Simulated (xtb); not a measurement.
# GFN0-xTB run of CH3Cl2InO (SMILES C[O][In]([Cl])[Cl])

Aim: the energy change on altering one bond length of CH3Cl2InO at GFN0-xTB, from 2 runs. 

The results are computed with xtb 6.7.1.

19 further runs of the same task are left out: 19 set aside as unsound or not needed.

**1. The system as given**

The species is CH3Cl2InO (8 atoms), meant as a singlet with charge 0. As SMILES, `C[O][In]([Cl])[Cl]`. Geometry: a GFN2-xTB relaxation, a rough one for these elements and not checked as a minimum.

Bond lengths: C1–O2 1.406 Å, O2–In3 2.008 Å, In3–Cl4 2.311 Å, In3–Cl5 2.289 Å, C1–H6 1.095 Å, C1–H7 1.094 Å, C1–H8 1.097 Å. Angles: C1–O2–In3 122.5°, O2–In3–Cl4 114.7°, O2–In3–Cl5 118.1°, Cl4–In3–Cl5 127.2°, O2–C1–H6 107.4°, O2–C1–H7 110.5°, O2–C1–H8 112.9°, H6–C1–H7 109.2°, H6–C1–H8 108.1°, H7–C1–H8 108.7°.

**2. Energy and forces at GFN0-xTB**

File geom.xyz:

```xyz
8

C      0.02312    -0.84667     1.09634
O      0.38244     0.44909     0.68487
In     0.08012     1.10893    -1.18725
Cl    -1.12976    -0.32845    -2.53263
Cl     0.86954     3.18614    -1.73771
H     -0.35446    -0.77152     2.12095
H      0.89409    -1.50877     1.08132
H     -0.76508    -1.28875     0.47410
```

Command:

```sh
xtb geom.xyz --gfn 0 --json --grad --parallel 1 > xtb.out
```

The log of the run:

```text
* xtb version 6.7.1
   ID    Z sym.   atoms
    1    6 C      1
    2    8 O      2
    3   49 In     3
    4   17 Cl     4, 5
    5    1 H      6-8

           -------------------------------------------------
          |                Calculation Setup                |
           -------------------------------------------------

          program call               : xtb geom.xyz --gfn 0 --json --grad --parallel 1
          coordinate file            : geom.xyz
          omp threads                :                     1

           -------------------------------------------------
          |                 G F N 0 - x T B                 |
           -------------------------------------------------

      * Hamiltonian:
        H0-scaling (s, p, d)           2.000000    2.486800    2.270000
        zeta-weighting                 1.000000
      * Dispersion:
        s8                             2.850000
        a1                             0.800000
        a2                             4.600000
        s9                             0.000000
      * Repulsion:
        kExp                           1.500000
        rExp                           1.000000
      * Coulomb:
        alpha                          0.000000
        third order                    atomic
        anisotropic                    false
      * Polar bond correction:
        rad-shift                      0.053700
        strength                      -0.012900
        en-exp                         3.484700
        en-scale                       0.509700

          ...................................................
          :                      SETUP                      :
          :.................................................:
          :  # basis functions                  44          :
          :  # atomic orbitals                  41          :
          :  # shells                           19          :
          :  # electrons                        30          :
          :  electronic temp.          300.0000000     K    :
          :  accuracy                    1.0000000          :
          :  -> integral cutoff          0.2500000E+02      :
          :  -> integral neglect         0.1000000E-07      :
          ...................................................
  Checking positiv definite overlap ...  done.

         #    Occupation            Energy/Eh            Energy/eV
      -------------------------------------------------------------
         1        2.0000           -0.9732095             -26.4824
       ...           ...                  ...                  ...
         9        2.0000           -0.4591742             -12.4948
        10        2.0000           -0.4580748             -12.4648
        11        2.0000           -0.4577107             -12.4549
        12        2.0000           -0.4554257             -12.3928
        13        2.0000           -0.4519544             -12.2983
        14        2.0000           -0.4228251             -11.5057
        15        2.0000           -0.4180986             -11.3770 (HOMO)
        16                         -0.3078173              -8.3761 (LUMO)
        17                         -0.1487627              -4.0480
        18                         -0.1335721              -3.6347
        19                         -0.0998976              -2.7184
        20                         -0.0928769              -2.5273
       ...                                ...                  ...
        41                          1.0979013              29.8754
      -------------------------------------------------------------
                  HL-Gap            0.1102813 Eh            3.0009 eV
             Fermi-level            0.0000000 Eh            0.0000 eV

 EHT (total)                   0 d,  0 h,  0 min,  0.004 sec
 EHT setup                      ...        0 min,  0.000 sec (  1.881%)
 Coordination number            ...        0 min,  0.000 sec (  0.600%)
 EEQ model density              ...        0 min,  0.000 sec (  1.389%)
 D4 Dispersion                  ...        0 min,  0.000 sec (  3.094%)
 Integral evaluation            ...        0 min,  0.001 sec ( 31.252%)
 Cholesky factorization         ...        0 min,  0.000 sec (  1.224%)
 Zeroth order Hamiltonian       ...        0 min,  0.000 sec ( 11.614%)
 Gradient calculation           ...        0 min,  0.002 sec ( 45.491%)

         :::::::::::::::::::::::::::::::::::::::::::::::::::::
         ::                     SUMMARY                     ::
         :::::::::::::::::::::::::::::::::::::::::::::::::::::
         :: total energy             -16.928858988574 Eh    ::
         :: gradient norm              0.010604874656 Eh/a0 ::
         :: HOMO-LUMO gap              3.000906803443 eV    ::
         ::.................................................::
         :: H0 energy                -16.906110336318 Eh    ::
         :: repulsion energy           0.069981465455 Eh    ::
         :: electrostat energy        -0.078145931438 Eh    ::
         :: -> Gsolv                   0.000000000000 Eh    ::
         ::    -> Gsasa                0.000000000000 Eh    ::
         ::    -> Gshift               0.000000000000 Eh    ::
         :: dispersion energy         -0.002119036405 Eh    ::
         :: short-range corr.         -0.012465149869 Eh    ::
         :: add. restraining           0.000000000000 Eh    ::
         :: total charge              -0.000000000000 e     ::
         :::::::::::::::::::::::::::::::::::::::::::::::::::::

           -------------------------------------------------
          |                Property Printout                |
           -------------------------------------------------

    * Orbital Energies and Occupations

         #    Occupation            Energy/Eh            Energy/eV
      -------------------------------------------------------------
         1        2.0000           -0.9732095             -26.4824
       ...           ...                  ...                  ...
         3        2.0000           -0.6697913             -18.2259
         4        2.0000           -0.6175998             -16.8057
         5        2.0000           -0.5427158             -14.7680
         6        2.0000           -0.5411303             -14.7249
         7        2.0000           -0.5220401             -14.2054
         8        2.0000           -0.4926831             -13.4066
         9        2.0000           -0.4591742             -12.4948
        10        2.0000           -0.4580748             -12.4648
        11        2.0000           -0.4577107             -12.4549
        12        2.0000           -0.4554257             -12.3928
        13        2.0000           -0.4519544             -12.2983
        14        2.0000           -0.4228251             -11.5057
        15        2.0000           -0.4180986             -11.3770 (HOMO)
        16                         -0.3078173              -8.3761 (LUMO)
        17                         -0.1487627              -4.0480
        18                         -0.1335721              -3.6347
        19                         -0.0998976              -2.7184
        20                         -0.0928769              -2.5273
        21                         -0.0797191              -2.1693
        22                         -0.0665276              -1.8103
        23                         -0.0648032              -1.7634
        24                         -0.0645685              -1.7570
        25                         -0.0644995              -1.7551
        26                         -0.0642000              -1.7470
       ...                                ...                  ...
        41                          1.0979013              29.8754
      -------------------------------------------------------------
                  HL-Gap            0.1102813 Eh            3.0009 eV
             Fermi-level            0.0000000 Eh            0.0000 eV

     #   Z          covCN         q      C6AA      α(0)
     1   6 C        3.726    -0.046    24.055     7.085
     2   8 O        1.597    -0.345    19.689     6.000
     3  49 In       2.426     0.479   283.664    32.415
     4  17 Cl       0.787    -0.221   104.001    15.588
     5  17 Cl       0.788    -0.201   103.364    15.540
     6   1 H        0.924     0.119     1.622     1.991
     7   1 H        0.924     0.112     1.683     2.029
     8   1 H        0.924     0.105     1.744     2.065

 Mol. C6AA /au·bohr⁶  :       2514.242942
 Mol. C8AA /au·bohr⁸  :     155099.295790
 Mol. α(0) /au        :         82.713812

Wiberg/Mayer (AO) data.
largest (>0.10) Wiberg bond orders for each atom

 ---------------------------------------------------------------------------
     #   Z sym  total        # sym  WBO       # sym  WBO       # sym  WBO
 ---------------------------------------------------------------------------
     1   6 C    3.948 --     2 O    1.002     7 H    0.978     6 H    0.977
                             8 H    0.964
     2   8 O    1.875 --     1 C    1.002     3 In   0.655
     3  49 In   2.334 --     5 Cl   0.832     4 Cl   0.802     2 O    0.655
     4  17 Cl   0.977 --     3 In   0.802
     5  17 Cl   1.006 --     3 In   0.832
     6   1 H    1.002 --     1 C    0.977
     7   1 H    0.999 --     1 C    0.978
     8   1 H    0.992 --     1 C    0.964
 ---------------------------------------------------------------------------

Topologies differ in total number of bonds
Writing topology from bond orders to xtbtopo.mol

 dipole moment from electron density (au)
     X       Y       Z
  -0.0541  -0.2423  -0.1987  total (Debye):    0.808

           -------------------------------------------------
          | TOTAL ENERGY              -16.928858988574 Eh   |
          | GRADIENT NORM               0.010604874656 Eh/α |
          | HOMO-LUMO GAP               3.000906803443 eV   |
           -------------------------------------------------

------------------------------------------------------------------------
------------------------------------------------------------------------
 total:
 * wall-time:     0 d,  0 h,  0 min,  0.016 sec
 *  cpu-time:     0 d,  0 h,  0 min,  0.016 sec
 * ratio c/w:     1.000 speedup
 SCF:
 * wall-time:     0 d,  0 h,  0 min,  0.004 sec
 *  cpu-time:     0 d,  0 h,  0 min,  0.004 sec
 * ratio c/w:     1.000 speedup
```

Standard error:

```text
normal termination of xtb
```

Run time: 0.046 s. Hardware: 1 thread of Intel Xeon Platinum 8259CL at 2.50GHz (Skylake/Cascade Lake), shared host.

(Part 1 of 2 ends here.)
